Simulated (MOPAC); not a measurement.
# C2H6SZn (SMILES C[S][Zn][CH3]): MNDO

What is the vertical ionisation energy of C2H6SZn at MNDO? 

The calculation is run with MOPAC 23.2.5.

7 further runs of the same task are left out: 7 set aside as unsound or not needed.

## Step 1: Starting point

C2H6SZn has 10 atoms, charge 0, and is taken as a singlet. As SMILES, `C[S][Zn][CH3]`. The shape was relaxed beforehand at MNDO.

Bond lengths: C1–S2 1.712 Å, S2–Zn3 2.117 Å, Zn3–C4 1.880 Å, C1–H5 1.108 Å, C1–H6 1.108 Å, C1–H7 1.108 Å, C4–H8 1.110 Å, C4–H9 1.110 Å, C4–H10 1.110 Å. Some angles: C1–S2–Zn3 118.0°, S2–Zn3–C4 174.3°, S2–C1–H5 112.2°, S2–C1–H6 112.3°, S2–C1–H7 107.9°, Zn3–C4–H8 110.7°, Zn3–C4–H9 111.1°, Zn3–C4–H10 111.1°, H5–C1–H6 108.1°, H5–C1–H7 108.1°.

## Step 2: Vibrational wavenumbers at MNDO

The input, mol.mop:

```
MNDO FORCE THERMO(298,398,100) THREADS=1 AUX(PRECISION=6)
C2H6SZn charge 0
C[S][Zn][CH3]
C     -0.583999 +1     2.187204 +1    -1.161771 +1
S      0.655112 +1     1.626171 +1    -0.121614 +1
Zn     0.580044 +1    -0.390668 +1     0.518769 +1
C      0.670194 +1    -2.146011 +1     1.185144 +1
H     -0.606341 +1     1.635709 +1    -2.122672 +1
H     -1.587760 +1     2.111011 +1    -0.698446 +1
H     -0.385659 +1     3.254767 +1    -1.381426 +1
H      1.574505 +1    -2.280571 +1     1.814989 +1
H     -0.218382 +1    -2.383112 +1     1.806688 +1
H      0.715609 +1    -2.885413 +1     0.358544 +1
```

Started as:

```sh
$ mopac mol.mop
```

mol.out:

```text
MOPAC v23.2.5
MNDO CALCULATION RESULTS
[...]
           Empirical Formula: C2 H6 S Zn  =    10 atoms
      MOLECULAR POINT GROUP   :   Cs
[...]
 DIPOLE           X         Y         Z       TOTAL
 POINT-CHG.     0.356     1.149     0.001     1.203
 HYBRID        -1.062     0.782     0.001     1.319
 SUM           -0.706     1.931     0.002     2.056
          GRADIENT NORM =   0.05992
[...]
         ENERGY IS NOT MEANINGFULL. ZERO POINT ENERGY PRINTED
[...]
 FREQUENCY          -213.26         C  4 -- H  8         +28.3% (-99.9%)      0.1%
[...]
 FREQUENCY          -132.43         Zn 3 -- C  4         +23.1% (-99.9%)      0.1%
[...]
 FREQUENCY          3252.73         C  1 -- H  6         +49.1% ( 72.1%)     96.9%
[...]
 FREQUENCY          3263.67         C  1 -- H  7         +55.7% ( 76.7%)     98.9%
[...]
 FREQUENCY          3301.72         C  4 -- H  8         +44.2% ( 64.4%)     98.0%
[...]
 FREQUENCY          3331.90         C  1 -- H  7         +44.0% ( 64.2%)     97.9%
[...]
   TEMP. (K)   PARTITION FUNCTION   H.O.F.    ENTHALPY  HEAT CAPACITY ENTROPY
                                   KCAL/MOL   CAL/MOLE    CAL/K/MOL  CAL/K/MOL
 298.00  VIB.     0.6893D+02                  2669.7303    15.6877    17.3708
         ROT.     0.1185D+06                   888.2803     2.9808    26.1959
         INT.     0.8165D+07                  3558.0106    18.6685    43.5667
         TRA.     0.1392D+28                  1480.4672     4.9680    40.4402
         TOT.                       17.691    5038.4777    23.6365    84.0069
 298.00  VIB.     0.6893D+02                  2669.7303    15.6877    17.3708
         ROT.     0.1185D+06                   888.2803     2.9808    26.1959
[...]
           FORCE CONSTANT IN CARTESIAN COORDINATES (Millidynes/A)
    ATOM   CHEMICAL       X               Y               Z
   NUMBER   SYMBOL  FORCE CONSTANT  FORCE CONSTANT  FORCE CONSTANT
      1       C        7.793219        8.587654        8.469004
      2       S        6.012484        1.851775        0.340360
      3      Zn        1.540782        3.269298        0.287054
      4       C        7.166701        6.340620        7.907759
      5       H        1.496041        1.754090        4.180718
      6       H        1.495088        1.749953        4.185807
      7       H        1.271141        5.531642        0.690988
      8       H        5.638168        0.838776        0.679350
      9       H        0.750266        2.162348        4.124773
     10       H        0.750704        2.167447        4.119235
[...]
 * JOB ENDED NORMALLY *
[...]
```

Run time: 0.14 s. Hardware: 1 thread of Intel Xeon Platinum 8488C (Sapphire Rapids), shared host.

## Step 3: The doublet cation: a single-point energy at MNDO

The input, run.mop:

```
MNDO DOUBLET CHARGE=1 DISP 1SCF AUX(PRECISION=9) THREADS=1


C     -0.583999 +1     2.187204 +1    -1.161771 +1
S      0.655112 +1     1.626171 +1    -0.121614 +1
Zn     0.580044 +1    -0.390668 +1     0.518769 +1
C      0.670194 +1    -2.146011 +1     1.185144 +1
H     -0.606341 +1     1.635709 +1    -2.122672 +1
H     -1.587760 +1     2.111011 +1    -0.698446 +1
H     -0.385659 +1     3.254767 +1    -1.381426 +1
H      1.574505 +1    -2.280571 +1     1.814989 +1
H     -0.218382 +1    -2.383112 +1     1.806688 +1
H      0.715609 +1    -2.885413 +1     0.358544 +1
```

Started as:

```sh
$ mopac run.mop
```

run.out:

```text
MOPAC v23.2.5
MNDO CALCULATION RESULTS
[...]
           Empirical Formula: C2 H6 S Zn  =    10 atoms
      MOLECULAR POINT GROUP   :   Cs
[...]
     SCF FIELD WAS ACHIEVED
[...]
                              SUM =        224.92837 KCAL/MOL = FINAL HEAT OF FORMATION
          TOTAL ENERGY            =       -591.18503 EV
          ELECTRONIC ENERGY       =      -1630.86640 EV
          CORE-CORE REPULSION     =       1039.68137 EV
          COSMO AREA              =        126.34 SQUARE ANGSTROMS
          COSMO VOLUME            =        103.67 CUBIC ANGSTROMS
          IONIZATION POTENTIAL    =         15.915237 EV
          ALPHA SOMO LUMO (EV)    =        -15.980 -5.885
          BETA  SOMO LUMO (EV)    =        -15.915 -8.437
          NO. OF ALPHA ELECTRONS  =         11
          NO. OF BETA  ELECTRONS  =         10
          MOLECULAR WEIGHT        =        127.5094         POINT GROUP:  Cs
[...]
                             CARTESIAN COORDINATES
   1    C       -0.583999000     2.187204000    -1.161771000
   2    S        0.655112000     1.626171000    -0.121614000
   3   Zn        0.580044000    -0.390668000     0.518769000
   4    C        0.670194000    -2.146011000     1.185144000
   5    H       -0.606341000     1.635709000    -2.122672000
   6    H       -1.587760000     2.111011000    -0.698446000
   7    H       -0.385659000     3.254767000    -1.381426000
   8    H        1.574505000    -2.280571000     1.814989000
   9    H       -0.218382000    -2.383112000     1.806688000
  10    H        0.715609000    -2.885413000     0.358544000
           Empirical Formula: C2 H6 S Zn  =    10 atoms
[...]
              NET ATOMIC CHARGES AND DIPOLE CONTRIBUTIONS
  ATOM NO.   TYPE          CHARGE      No. of ELECS.   s-Pop       p-Pop
    1          C          -0.105260        4.1053     1.25279     2.85247
    2          S           0.347507        5.6525     1.81966     3.83283
    3         Zn           0.394323        1.6057     0.89154     0.71414
    4          C          -0.032157        4.0322     1.24044     2.79172
    5          H           0.087081        0.9129     0.91292
    6          H           0.085922        0.9141     0.91408
    7          H           0.093602        0.9064     0.90640
    8          H           0.044907        0.9551     0.95509
    9          H           0.042099        0.9579     0.95790
   10          H           0.041976        0.9580     0.95802
 DIPOLE           X         Y         Z       TOTAL
 POINT-CHG.    -0.498     1.664    -0.917     1.964
 HYBRID        -1.028     0.923    -1.014     1.714
 SUM           -1.526     2.586    -1.931     3.570
[...]
                    (S**2)  =    0.757112
[...]
 * JOB ENDED NORMALLY *
[...]
```

It took 0.06 s on 1 thread of Intel Xeon Platinum 8488C (Sapphire Rapids), shared host.

## Step 4: What came out

Level: MNDO.

| quantity | value |
| --- | --- |
| run 2, MNDO: heat of formation | 17.7 kcal/mol |
| run 2, MNDO: lowest harmonic wavenumber | 213i cm⁻¹ (imaginary) |
| run 2, MNDO: highest harmonic wavenumber | 3332 cm⁻¹ |
| doublet cation: total energy | -21.72565 Eh |
| doublet cation: HOMO energy (over α and β) | -15.91 eV |
| doublet cation: LUMO energy (over α and β) | -8.44 eV |
| doublet cation: heat of formation | 224.9 kcal/mol |
| doublet cation: ⟨S²⟩ | 0.757 |
| vertical ionisation energy (to the doublet cation) | 8.987 eV |

In words: The vertical ionisation energy comes to 8.99 eV (207 kcal/mol). 2 modes are imaginary (lowest 213i cm⁻¹): a higher-order saddle point.
